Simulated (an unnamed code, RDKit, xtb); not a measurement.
**Isomers of C3H10ClNSi2, a sample narrowed down**

Which of a sample of isomers of C3H10ClNSi2 is the most stable in the gas at 298.15 K, and what are its properties? The sample is small against all isomers, and the most stable one of this formula need not be in it.

The funnel: GFN2-xTB relaxations, single points with a density functional, relaxations at B3LYP/def2-SVP, harmonic vibrations (at GFN2-xTB), and a last energy at a higher level. All values are calculated.

**1. Drawing up candidates**

Isomers were taken from a list of plausible structures; this is a sample, not all of them. That gives 5 candidates.

| label | SMILES | spin |
| --- | --- | --- |
| c208 | N[Si@H]([SiH2]Cl)C1CC1 | singlet |
| c242 | Cl[SiH2][SiH2]NC1CC1 | singlet |
| c428 | C=C[SiH2]N(C)[SiH2]Cl | singlet |
| c468 | CN1C[Si@H](Cl)C[SiH2]1 | singlet |
| c918 | C=CCN[SiH2][SiH2]Cl | singlet |

Candidates are built by distance geometry, with a force field where one applies, in up to four conformers (letters a to d).

**2. Cheap relaxation of all starts**

All 18 starts are relaxed the same way. One of them, c468a (taken from a list of plausible isomers, embedded by distance geometry and MMFF94), in full:

The input, start.xyz:

```xyz
17
c468a
C     -0.735761     0.054384    -2.189362
C     -1.028238     1.351220    -0.174832
C      1.602882     0.882673     1.299621
Cl     0.172472     3.752157     1.557728
N     -0.199876     0.357506    -0.910607
Si    -0.097369     1.778594     1.413045
Si     1.488985     0.397194    -0.515568
H     -0.513821     0.937414    -2.856586
H     -0.295540    -0.798320    -2.690726
H     -1.819865    -0.105505    -2.200564
H     -1.134787     2.231987    -0.784319
H     -2.038317     0.906303     0.076855
H     -0.831837     1.355410     2.650331
H      1.624638     0.026559     1.930978
H      2.424409     1.581328     1.482700
H      2.137786     1.339324    -1.398891
H      2.037187    -0.999795    -0.729304
```

Started as:

```console
$ xtb start.xyz --gfn 2 --opt
```

What it wrote, cut to the lines that bear on the results:

```text
* xtb version 6.7.1
[...]
          :  # basis functions                  56          :
[...]
          :  # electrons                        42          :
[...]
          :  Hamiltonian                  GFN2-xTB          :
[...]
          :  net charge                          0          :
          :  unpaired electrons                  0          :
[...]
   *** convergence criteria satisfied after 16 iterations ***
[...]
   *** GEOMETRY OPTIMIZATION CONVERGED AFTER 14 ITERATIONS ***
[...]
   *** convergence criteria satisfied after 3 iterations ***
[...]
         ::                     SUMMARY                     ::
         :::::::::::::::::::::::::::::::::::::::::::::::::::::
         :: total energy             -22.512652412400 Eh    ::
         :: gradient norm              0.000456342997 Eh/a0 ::
         :: HOMO-LUMO gap              4.596594039399 eV    ::
         ::.................................................::
         :: SCC energy               -22.737884690920 Eh    ::
         :: -> isotropic ES            0.041066075172 Eh    ::
         :: -> anisotropic ES          0.005250274831 Eh    ::
         :: -> anisotropic XC          0.004931852050 Eh    ::
         :: -> dispersion             -0.014900727791 Eh    ::
         :: repulsion energy           0.225232278521 Eh    ::
         :: add. restraining           0.000000000000 Eh    ::
         :: total charge              -0.000000000000 e     ::
         :::::::::::::::::::::::::::::::::::::::::::::::::::::
[...]
        21        2.0000           -0.3564631              -9.6999 (HOMO)
        22                         -0.1875414              -5.1033 (LUMO)
[...]
     #   Z          covCN         q      C6AA      α(0)
     1   6          3.733    -0.022    21.067     6.551
     2   6          3.688    -0.089    22.413     6.776
     3   6          3.600    -0.260    26.503     7.447
     4  17          0.804    -0.251   107.003    15.824
     5   7          2.661    -0.267    26.917     7.705
     6  14          3.670     0.511    97.089    18.882
     7  14          3.788     0.483    97.280    18.872
     8   1          0.924     0.021     2.722     2.580
     9   1          0.925     0.026     2.644     2.543
    10   1          0.924     0.032     2.558     2.501
    11   1          0.923     0.013     2.846     2.638
    12   1          0.924     0.013     2.846     2.638
    13   1          0.918    -0.067     4.527     3.328
    14   1          0.925     0.022     2.699     2.569
[...]
     #   Z sym  total        # sym  WBO       # sym  WBO       # sym  WBO
 ---------------------------------------------------------------------------
     1   6      3.986 --     5      1.038     9      0.992    10      0.977
                             8      0.977
     2   6      3.961 --     5      1.036    12      0.980    11      0.973
                             6      0.860
     3   6      3.970 --    14      0.988    15      0.987     6      0.934
                             7      0.855
     4  17      1.203 --     6      1.079
     5   7      3.321 --     7      1.137     1      1.038     2      1.036
     6  14      3.771 --     4      1.079     3      0.934    13      0.871
                             2      0.860
     7  14      3.743 --     5      1.137    16      0.877    17      0.875
                             3      0.855
     8   1      0.999 --     1      0.977
[...]
molecular dipole:
                 x           y           z       tot (Debye)
 q only:        0.062      -0.722      -0.108
   full:       -0.162      -0.723      -0.298       2.029
molecular quadrupole (traceless):
[...]
          | TOTAL ENERGY              -22.512652412400 Eh   |
          | GRADIENT NORM               0.000456342997 Eh/α |
          | HOMO-LUMO GAP               4.596594039399 eV   |
           -------------------------------------------------
[...]
```

Hardware: 4 threads of Arm Neoverse V1, shared host.

**3. What the search left**

18 of the 18 relaxations converged. 18 distinct structures remain:

| label | start | SMILES after | spin | energy (kcal/mol) |
| --- | --- | --- | --- | --- |
| c468a | drawn | CN1C[Si@H](Cl)C[SiH2]1 | singlet | 0.0 |
| c468b | drawn | CN1C[Si@H](Cl)C[SiH2]1 | singlet | 0.0 |
| c428d | drawn | C=C[SiH2]N(C)[SiH2]Cl | singlet | 5.5 |
| c428a | drawn | C=C[SiH2]N(C)[SiH2]Cl | singlet | 5.6 |
| c428b | drawn | C=C[SiH2]N(C)[SiH2]Cl | singlet | 5.7 |
| c428c | drawn | C=C[SiH2]N(C)[SiH2]Cl | singlet | 5.7 |
| c242d | drawn | Cl[SiH2][SiH2]NC1CC1 | singlet | 14.0 |
| c242c | drawn | Cl[SiH2][SiH2]NC1CC1 | singlet | 14.3 |
| c242b | drawn | Cl[SiH2][SiH2]NC1CC1 | singlet | 14.4 |
| c242a | drawn | Cl[SiH2][SiH2]NC1CC1 | singlet | 14.7 |
| c208b | drawn | N[Si@H]([SiH2]Cl)C1CC1 | singlet | 21.5 |
| c918d | drawn | C=CCN[SiH2][SiH2]Cl | singlet | 21.8 |
| c918b | drawn | C=CCN[SiH2][SiH2]Cl | singlet | 21.9 |
| c208c | drawn | N[Si@H]([SiH2]Cl)C1CC1 | singlet | 21.9 |
| c918a | drawn | C=CCN[SiH2][SiH2]Cl | singlet | 22.0 |
| c918c | drawn | C=CCN[SiH2][SiH2]Cl | singlet | 22.2 |
| c208d | drawn | N[Si@H]([SiH2]Cl)C1CC1 | singlet | 22.7 |
| c208a | drawn | N[Si@H]([SiH2]Cl)C1CC1 | singlet | 22.9 |

**4. Single points on the low minima**

A choice of the minima (the low ones first, few conformers of a pattern, up to a cap) and the lowest that fell apart get a single point at r2SCAN-D4/def2-SVP on the tight-binding geometry, and one at HF/STO-3G for comparison. The lowest singlets are also tried as triplets at the same geometry (label ending in t). Within 30 kcal/mol but not screened, among others: c428b, c428c, c242b, c242a, c918a, c918c, c208d, c208a. The first, c468a:

The input, input.yaml:

```yaml
crystal:
  periodic: [false, false, false]
  atoms:
    - symbol: C
      position_ang: [-0.732327, 0.084299, -2.187211]
    - symbol: C
      position_ang: [-0.980290, 1.414130, -0.180407]
    - symbol: C
      position_ang: [1.540126, 0.923742, 1.224070]
    - symbol: Cl
      position_ang: [0.088436, 3.789619, 1.709099]
    - symbol: "N"
      position_ang: [-0.157261, 0.491250, -0.933956]
    - symbol: Si
      position_ang: [-0.121746, 1.789142, 1.485087]
    - symbol: Si
      position_ang: [1.513354, 0.328933, -0.585260]
    - symbol: H
      position_ang: [-0.852728, 0.931264, -2.874584]
    - symbol: H
      position_ang: [-0.086508, -0.652735, -2.657773]
    - symbol: H
      position_ang: [-1.718647, -0.362219, -2.023767]
    - symbol: H
      position_ang: [-1.152345, 2.332887, -0.759738]
    - symbol: H
      position_ang: [-1.967474, 0.960208, -0.032109]
    - symbol: H
      position_ang: [-0.904247, 1.295347, 2.620351]
    - symbol: H
      position_ang: [1.651003, 0.078741, 1.897431]
    - symbol: H
      position_ang: [2.388586, 1.576318, 1.408926]
    - symbol: H
      position_ang: [2.423104, 1.153444, -1.401977]
    - symbol: H
      position_ang: [1.861910, -1.085937, -0.747681]
basis:
  gaussian: {orbitals: def2-SVP}
scf: {lower_state_search: "off"}
hamiltonian: {xc: r2scan, dispersion: d4}
```

Started as:

```console
$ dft run input.yaml --threads 4 --pin off --max-ram 7830MiB --events-out events.jsonl --progress --plain --runs-dir runs
```

What it wrote, cut to the lines that bear on the results:

```text
Warning: RAYON_NUM_THREADS=4 ignored (pool sized by the plan → 4); use --threads N
Functional definition: r2SCAN
  name "r2SCAN"
[...]
1813 factors; their error is unknown
[...]
mean field -33026.69362531 eV, -1213.7086044331 hartree, gradient 5.9e-6 eV, S^2 0.000000; 0 other end points of the search recorded, 0 dependent functions left out
reference -33026.69363736 eV, -1213.7086048760 hartree; 40, 40 occupied and 120, 120 virtual orbitals, 1813 factors
Total energy: -33026.83081657 eV, -1213.7136461191 hartree
Checks for a lower state left out: stability, starts, cluster_reference, orbital_swaps, neighbouring_geometries, increment
```

Wall time 2.9 s (4 threads of Arm Neoverse V1, shared host); peak memory 0.23 GiB.

Relative energies in kcal/mol, each column from its lowest structure that stays in one piece:

| label | SMILES | spin | GFN2-xTB | HF/STO-3G | r2SCAN-D4/def2-SVP |
| --- | --- | --- | --- | --- | --- |
| c468b | CN1C[Si@H](Cl)C[SiH2]1 | singlet | 0.0 | 0.0 | 0.0 |
| c468a | CN1C[Si@H](Cl)C[SiH2]1 | singlet | 0.0 | 0.1 | 0.0 |
| c428a | C=C[SiH2]N(C)[SiH2]Cl | singlet | 5.6 | 41.1 | 12.6 |
| c428d | C=C[SiH2]N(C)[SiH2]Cl | singlet | 5.5 | 39.7 | 13.1 |
| c208b | N[Si@H]([SiH2]Cl)C1CC1 | singlet | 21.5 | 42.0 | 21.9 |
| c208c | N[Si@H]([SiH2]Cl)C1CC1 | singlet | 21.9 | 42.9 | 22.9 |
| c918d | C=CCN[SiH2][SiH2]Cl | singlet | 21.8 | 59.8 | 35.3 |
| c918b | C=CCN[SiH2][SiH2]Cl | singlet | 21.9 | 61.0 | 35.5 |
| c242c | Cl[SiH2][SiH2]NC1CC1 | singlet | 14.3 | 52.1 | 37.7 |
| c242d | Cl[SiH2][SiH2]NC1CC1 | singlet | 14.0 | 53.0 | 39.0 |
| c428at | C=C[SiH2]N(C)[SiH2]Cl | triplet | – | – | 107.2 |
| c468bt | CN1C[Si@H](Cl)C[SiH2]1 | triplet | – | – | 122.1 |

Measured from c468b, GFN2-xTB misplaces c242d by 25 kcal/mol against r2SCAN-D4/def2-SVP, so minima dropped on its energies alone could hide the lowest isomer.

**5. Relaxing the best candidates**

3 candidates are relaxed at B3LYP/def2-SVP (chosen among the lowest in one piece, one conformer a pattern). The first, c468b:

The input, input.yaml:

```yaml
crystal:
  periodic: [false, false, false]
  atoms:
    - symbol: C
      position_ang: [0.116516, 2.162550, 0.624486]
    - symbol: C
      position_ang: [-1.232468, 0.610262, -0.653949]
    - symbol: C
      position_ang: [-0.016459, -1.974819, -0.027317]
    - symbol: Cl
      position_ang: [-3.135726, -1.966784, -0.975326]
    - symbol: "N"
      position_ang: [-0.081009, 0.801979, 0.203119]
    - symbol: Si
      position_ang: [-1.272738, -1.213564, -1.219720]
    - symbol: Si
      position_ang: [0.619382, -0.525721, 1.032915]
    - symbol: H
      position_ang: [1.035988, 2.230874, 1.200344]
    - symbol: H
      position_ang: [-0.712081, 2.520727, 1.247976]
    - symbol: H
      position_ang: [0.195042, 2.820981, -0.246395]
    - symbol: H
      position_ang: [-1.151596, 1.296309, -1.505640]
    - symbol: H
      position_ang: [-2.155875, 0.889639, -0.125069]
    - symbol: H
      position_ang: [-0.921654, -1.344873, -2.635653]
    - symbol: H
      position_ang: [-0.455461, -2.746524, 0.599788]
    - symbol: H
      position_ang: [0.803944, -2.446385, -0.560388]
    - symbol: H
      position_ang: [0.192873, -0.701243, 2.434208]
    - symbol: H
      position_ang: [2.075718, -0.353990, 0.988153]
basis:
  gaussian: {orbitals: def2-SVP}
hamiltonian: {xc: {name: B3LYP}}
scf: {lower_state_search: off}
relax: {f_tol: 0.006}
```

Started as:

```console
$ dft run input.yaml --threads 4 --pin off --max-ram 7830MiB --events-out events.jsonl --progress --plain --runs-dir runs
```

What it wrote, cut to the lines that bear on the results:

```text
Warning: RAYON_NUM_THREADS=4 ignored (pool sized by the plan → 4); use --threads N
[...]
Functional definition: B3LYP
  name "B3LYP"
[...]
1719 factors; integrals over basis functions are off by at most 6.0e-4 eV
[...]
mean field -33033.10926957 eV, -1213.9443750112 hartree, gradient 5.5e-6 eV, S^2 0.000000; 0 other end points of the search recorded, 0 dependent functions left out
[...]
reference -33033.10957695 eV, -1213.9443863072 hartree; 40, 40 occupied and 120, 120 virtual orbitals, 1719 factors
relax step   1: F+E_penalty+E_count = -33033.10926957 eV  Δ(F+E_penalty+E_count) = +0.000e0 eV  max|allowed force component| = 1.207e0 eV/Å  Δτ_max = 0.0000 Å  (15 SCF iters, accepted)
[...]
relax step   5: F+E_penalty+E_count = -33033.26098142 eV  Δ(F+E_penalty+E_count) = +1.401e-3 eV  max|allowed force component| = 1.486e-1 eV/Å  Δτ_max = 0.0801 Å  (18 SCF iters, rejected (line search))
[...]
Atom 8 at    -0.567077     2.625119     1.260226 Å, force     0.001689    -0.001403    -0.001967 eV/Å
Atom 9 at     0.171992     2.841168    -0.349130 Å, force     0.000303    -0.001205     0.003001 eV/Å
Atom 10 at    -1.480599     1.319317    -1.337247 Å, force    -0.000070     0.001449    -0.002990 eV/Å
Atom 11 at    -2.276208     0.691223     0.118447 Å, force    -0.000635     0.000127     0.001023 eV/Å
Atom 12 at    -0.568123    -1.128972    -2.584733 Å, force    -0.000063    -0.000144    -0.001248 eV/Å
Atom 13 at    -0.678050    -2.652292     0.701685 Å, force    -0.000075    -0.001082    -0.000853 eV/Å
Atom 14 at     0.692049    -2.626596    -0.433163 Å, force     0.000335    -0.001206     0.000579 eV/Å
Atom 15 at     0.308327    -0.659390     2.466555 Å, force    -0.000669     0.000231     0.000391 eV/Å
Atom 16 at     2.128996    -0.418263     0.915133 Å, force     0.000572    -0.000758    -0.000761 eV/Å
Dipole moment:     0.217612     0.211597     0.080262 e Å
Checks for a lower state left out: stability, starts, cluster_reference, orbital_swaps, neighbouring_geometries, increment
```

Wall time 62 s (4 threads of Arm Neoverse V1, shared host); peak memory 0.46 GiB.

Energy change by step (eV): 0.0000, -0.1395, -0.1512, -0.1531, -0.1517, -0.1549, -0.1573, -0.1588, -0.1603, -0.1617, -0.1628, -0.1639, -0.1644, -0.1647, -0.1648, -0.1649, -0.1649, -0.1650.

After the run. Some bond lengths: C1–N5 1.450 Å, C2–N5 1.463 Å, C2–Si6 1.902 Å, C3–Si6 1.885 Å, Cl4–Si6 2.093 Å, C3–Si7 1.895 Å, N5–Si7 1.756 Å, C1–H8 1.103 Å, C1–H9 1.110 Å, C1–H10 1.106 Å, C2–H11 1.107 Å, C2–H12 1.112 Å, Si6–H13 1.487 Å, C3–H14 1.102 Å, C3–H15 1.101 Å, Si7–H16 1.501 Å. Some angles: C1–N5–C2 116.0°, C1–N5–Si7 122.8°, C2–N5–Si7 118.2°, N5–C2–Si6 104.5°, C2–Si6–C3 102.1°, C2–Si6–Cl4 111.4°, C3–Si6–Cl4 113.0°, Si6–C3–Si7 103.2°, C3–Si7–N5 101.4°, N5–C1–H8 110.5°.

**6. The relaxed candidates**

| label | spin | r2SCAN-D4/def2-SVP (kcal/mol) | B3LYP/def2-SVP, relaxed (kcal/mol) | time |
| --- | --- | --- | --- | --- |
| c468b | singlet | 0.0 | 0.0 | 62 s |
| c428a | singlet | 12.6 | 7.3 | 42 s |
| c208b | singlet | 21.9 | 20.2 | 53 s |

c468b: Some bond lengths: C1–N5 1.450 Å, C2–N5 1.463 Å, C2–Si6 1.902 Å, C3–Si6 1.885 Å, Cl4–Si6 2.093 Å, C3–Si7 1.895 Å, N5–Si7 1.756 Å, C1–H8 1.103 Å, C1–H9 1.110 Å, C1–H10 1.106 Å, C2–H11 1.107 Å, C2–H12 1.112 Å, Si6–H13 1.487 Å, C3–H14 1.102 Å, C3–H15 1.101 Å, Si7–H16 1.501 Å. Some angles: C1–N5–C2 116.0°, C1–N5–Si7 122.8°, C2–N5–Si7 118.2°, N5–C2–Si6 104.5°, C2–Si6–C3 102.1°, C2–Si6–Cl4 111.4°, C3–Si6–Cl4 113.0°, Si6–C3–Si7 103.2°, C3–Si7–N5 101.4°, N5–C1–H8 110.5°.

c428a: Bond lengths: C1–C2 1.341 Å, C3–N5 1.476 Å, C2–Si6 1.877 Å, N5–Si6 1.761 Å, Cl4–Si7 2.101 Å, N5–Si7 1.731 Å, C1–H8 1.096 Å, C1–H9 1.096 Å, C2–H10 1.100 Å, Si6–H11 1.491 Å, Si6–H12 1.495 Å, C3–H13 1.105 Å, C3–H14 1.102 Å, C3–H15 1.103 Å, Si7–H16 1.487 Å, Si7–H17 1.482 Å. Some angles: C1–C2–Si6 123.9°, C3–N5–Si6 117.2°, C3–N5–Si7 117.4°, Si6–N5–Si7 125.3°, C2–Si6–N5 111.8°, Cl4–Si7–N5 110.9°, C1–C2–H10 118.1°, Si6–C2–H10 118.0°, C2–C1–H8 122.2°, C2–C1–H9 121.7°.

c208b: Some bond lengths: C1–C2 1.521 Å, C1–C3 1.523 Å, C2–C3 1.497 Å, C1–Si6 1.871 Å, N5–Si6 1.738 Å, Cl4–Si7 2.110 Å, Si6–Si7 2.360 Å, N5–H8 1.017 Å, N5–H9 1.017 Å, Si6–H10 1.506 Å, Si7–H11 1.492 Å, Si7–H12 1.492 Å, C1–H13 1.097 Å, C2–H14 1.095 Å, C2–H15 1.094 Å, C3–H16 1.095 Å. Some angles: C1–C2–C3 60.6°, C2–C1–C3 58.9°, C2–C1–Si6 120.6°, C3–C1–Si6 121.0°, C1–C3–C2 60.5°, C1–Si6–N5 110.9°, C1–Si6–Si7 112.4°, N5–Si6–Si7 103.7°, Cl4–Si7–Si6 106.9°, C1–C2–H14 118.5°.

**7. Harmonic analysis of the finalists**

The lowest few in one piece go on as finalists. In this search the thermal terms come from GFN2-xTB at its own nearest minimum. The first, c468b:

The input, start.xyz:

```xyz
17
c468b
C      0.170700     2.196588     0.550118
C     -1.369119     0.586074    -0.515567
C     -0.082319    -2.002803     0.039960
Cl    -3.051597    -2.099496    -1.440825
N     -0.115212     0.818352     0.201620
Si    -1.190396    -1.165388    -1.234335
Si     0.643623    -0.544126     1.008176
H      1.167410     2.278904     1.014610
H     -0.567077     2.625119     1.260226
H      0.171992     2.841168    -0.349130
H     -1.480599     1.319317    -1.337247
H     -2.276208     0.691223     0.118447
H     -0.568123    -1.128972    -2.584733
H     -0.678050    -2.652292     0.701685
H      0.692049    -2.626596    -0.433163
H      0.308327    -0.659390     2.466555
H      2.128996    -0.418263     0.915133
```

Started as:

```console
$ xtb start.xyz --gfn 2 --ohess tight
```

What it wrote, cut to the lines that bear on the results:

```text
* xtb version 6.7.1
[...]
          :  # basis functions                  56          :
[...]
          :  # electrons                        42          :
[...]
          :  Hamiltonian                  GFN2-xTB          :
[...]
          :  net charge                          0          :
          :  unpaired electrons                  0          :
[...]
   *** convergence criteria satisfied after 15 iterations ***
[...]
   *** GEOMETRY OPTIMIZATION CONVERGED AFTER 25 ITERATIONS ***
[...]
   *** convergence criteria satisfied after 3 iterations ***
[...]
         ::                     SUMMARY                     ::
         :::::::::::::::::::::::::::::::::::::::::::::::::::::
         :: total energy             -22.512651699532 Eh    ::
         :: gradient norm              0.000178229310 Eh/a0 ::
         :: HOMO-LUMO gap              4.596320686974 eV    ::
         ::.................................................::
         :: SCC energy               -22.737913826811 Eh    ::
         :: -> isotropic ES            0.041121115296 Eh    ::
         :: -> anisotropic ES          0.005221454772 Eh    ::
         :: -> anisotropic XC          0.004840697454 Eh    ::
         :: -> dispersion             -0.014875439555 Eh    ::
         :: repulsion energy           0.225262127279 Eh    ::
         :: add. restraining           0.000000000000 Eh    ::
         :: total charge               0.000000000000 e     ::
         :::::::::::::::::::::::::::::::::::::::::::::::::::::
[...]
        21        2.0000           -0.3564694              -9.7000 (HOMO)
        22                         -0.1875581              -5.1037 (LUMO)
[...]
molecular dipole:
                 x           y           z       tot (Debye)
 q only:        0.717       0.198      -0.015
   full:        0.641       0.481      -0.018       2.037
molecular quadrupole (traceless):
[...]
          | TOTAL ENERGY              -22.512651699551 Eh   |
          | TOTAL ENTHALPY            -22.377840612831 Eh   |
          | TOTAL FREE ENERGY         -22.424100563849 Eh   |
          | GRADIENT NORM               0.000178123643 Eh/α |
[...]
```

**8. Thermal terms of the finalists**

As xtb prints them, at 298.15 K, with its own treatment of low modes:

| label | SMILES | spin | lowest mode (cm⁻¹) | zero-point (kcal/mol) | G − E (kcal/mol) |
| --- | --- | --- | --- | --- | --- |
| c468b | CN1C[Si@H](Cl)C[SiH2]1 | singlet | 31 | 77.7 | 55.6 |
| c428a | C=C[SiH2]N(C)[SiH2]Cl | singlet | 15 | 74.7 | 50.9 |
| c208b | N[Si@H]([SiH2]Cl)C1CC1 | singlet | 20 | 77.0 | 53.8 |

(Part 1 of 2 ends here.)
